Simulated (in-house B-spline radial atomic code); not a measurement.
# Au¹⁰⁺: parity violation, electron EDM and field shifts

How strongly does Au¹⁰⁺ (core [Xe] 4f14) respond to a weak charge, an electron EDM and a larger nucleus? Each constant is a sum over states, at Dirac-Hartree-Fock, with RPA, and on Brueckner orbitals.

Program: an in-house B-spline radial atomic code, version 1. Level of theory: Dirac-Hartree-Fock, RPA and Brueckner orbitals, sums over states, B-spline basis. These are calculated values, not measurements, unless marked.

## (1) The atom as given

* element: gold (Z = 79)
* charge: +10
* closed core: [Xe] 4f14
* nucleus: mass number 197, rms radius 5.437 fm

## (2) The run

Settings of the run, as the program recorded them:

```ini
basis_form = 2
Z = 79
core_configuration = [Xe] 4f14
rms_radius = 5.4371
mass_number = 197
speed_of_light = 137.035999084
box_radius = 6.364
lmax = 6
intervals = 60
virtual_cutoff = 12482.0
```

The run is started by

```bash
python run_mb.py task.json out
```

task.json holds these settings.

From the run's result record (rounded, not every field):

```text
status: converged
levels_used [hartree]:
  6s1/2: [-4.838205, -4.898079]
  7s1/2: [-2.897044, -2.916616]
  8s1/2: [-1.87635, -1.888086]
  6p1/2: [-4.319138, -4.368323]
  7p1/2: [-2.647957, -2.6659]
  8p1/2: [-1.700569, -1.712957]
  6p3/2: [-4.114918, -4.155107]
  7p3/2: [-2.549247, -2.5648]
  8p3/2: [-1.619856, -1.631482]
  5d3/2: [-6.132782, -6.199016]
  6d3/2: [-3.319129, -3.342759]
  7d3/2: [-2.138114, -2.149741]
  5d5/2: [-6.033811, -6.096192]
  6d5/2: [-3.282244, -3.305485]
  7d5/2: [-2.117729, -2.129339]
lowest_core_excitation [hartree]: 2.0707
```

Wall time 48 s (1 thread of Arm Neoverse V1, shared host); peak memory 0.3 GiB.


Valence levels (eV):

| state | DHF | Brueckner | shift |
| --- | --- | --- | --- |
| 6s1/2 | -131.654 | -133.284 | -1.63 |
| 7s1/2 | -78.8326 | -79.3652 | -0.533 |
| 6p1/2 | -117.530 | -118.868 | -1.34 |
| 7p1/2 | -72.0546 | -72.5428 | -0.488 |
| 6p3/2 | -111.973 | -113.066 | -1.09 |
| 7p3/2 | -69.3686 | -69.7918 | -0.423 |
| 5d3/2 | -166.881 | -168.684 | -1.80 |
| 5d5/2 | -164.188 | -165.886 | -1.70 |

## (3) Weak-charge mixing

From the result record:

```text
pnc:
  - ["7s1/2", "6s1/2", 0.01775, 0.016471, 0.016394]
  - ["5d3/2", "6s1/2", 0.077467, 0.073769, 0.074454]
  - ["7p1/2", "6p1/2", 0.019533, 0.01974, 0.020051]
  - ["6p3/2", "6p1/2", 0.16395, 0.15562, 0.15703]
  - ["8s1/2", "6s1/2", 0.0087986, 0.0073373, 0.0072615]
```

Size of E1 per unit weak charge (10⁻¹¹ e bohr):

| pair of states | DHF | RPA | Brueckner + RPA |
| --- | --- | --- | --- |
| 7s1/2 – 6s1/2 | 0.01775 | 0.01647 | 0.01639 |
| 5d3/2 – 6s1/2 | 0.07747 | 0.07377 | 0.07445 |
| 7p1/2 – 6p1/2 | 0.01953 | 0.01974 | 0.02005 |
| 6p3/2 – 6p1/2 | 0.1640 | 0.1556 | 0.1570 |

## (4) Electron EDM and scalar-pseudoscalar coupling

In the record:

```text
edm:
  - ["6s1/2", 341.81, 326.28, 329.11, -1.9303, -1.8388, -1.8548]
  - ["7s1/2", 561.05, 588.13, 593.87, -3.1685, -3.3162, -3.3487]
  - ["6p1/2", -387.72, -376.55, -379.4, 2.1896, 2.122, 2.1382]
  - ["7p1/2", -612.96, -646.5, -652.77, 3.4617, 3.6455, 3.6809]
```

Enhancement factor of the electron EDM:

| state | DHF | RPA | Brueckner + RPA |
| --- | --- | --- | --- |
| 6s1/2 | 341.8 | 326.3 | 329.1 |
| 7s1/2 | 561.0 | 588.1 | 593.9 |
| 6p1/2 | -387.7 | -376.6 | -379.4 |
| 7p1/2 | -613.0 | -646.5 | -652.8 |

## (5) Response to the nuclear radius

From the result record:

```text
field_shift [state, GHz/fm^2 (three levels)]:
  - ["6s1/2", 162.35, 163.8, 169.39]
  - ["7s1/2", 73.772, 73.696, 74.978]
  - ["6p1/2", 11.531, 2.4112, 2.5651]
  - ["7p1/2", 5.5698, 1.1081, 1.1556]
  - ["6p3/2", 0.00034124, -8.1053, -8.4409]
  - ["7p3/2", 0.00016953, -3.9466, -4.0456]
  - ["5d3/2", 5.9857e-06, -30.509, -30.899]
  - ["6d3/2", 1.9375e-06, -7.4486, -7.6506]
  - ["5d5/2", -1.1099e-07, -28.797, -29.214]
  - ["6d5/2", -6.1298e-08, -7.3945, -7.5947]
```

Field-shift constants (GHz/fm²):

| state | DHF | RPA | Brueckner + RPA |
| --- | --- | --- | --- |
| 6s1/2 | 162.3 | 163.8 | 169.4 |
| 7s1/2 | 73.77 | 73.70 | 74.98 |
| 6p1/2 | 11.53 | 2.411 | 2.565 |
| 7p1/2 | 5.570 | 1.108 | 1.156 |
| 6p3/2 | 0.0003412 | -8.105 | -8.441 |
| 7p3/2 | 0.0001695 | -3.947 | -4.046 |
| 5d3/2 | 5.986e-06 | -30.51 | -30.90 |
| 5d5/2 | -1.110e-07 | -28.80 | -29.21 |

## (6) Summary of results

| quantity | value |
| --- | --- |
| E1 (7s1/2 – 6s1/2) per unit weak charge | 0.01639 × 10⁻¹¹ e bohr |
| EDM enhancement, 6s1/2 | 329.1 |
| atomic EDM per C_SP and nucleon, 6s1/2 | -1.855 × 10⁻²⁰ e cm |
| field shift, 6s1/2 | 169.4 GHz/fm² |

The 7s1/2 – 6s1/2 amplitude changes by -7.2 % from DHF to RPA and by -0.47 % more on Brueckner orbitals. The EDM enhancement of 6s1/2 is 329, so in that state the EDM exceeds the electron's own. It is not the lowest valence state computed (5d3/2). These effects come from s and p1/2 electrons at the nucleus and grow steeply with Z. 6p3/2 has no density at the nucleus, so its DHF field shift is near zero; the RPA value, -8.11 GHz/fm², comes from the core's response and has the opposite sign to that of the s states. Breit, QED, the neutron skin and higher orders are left out.
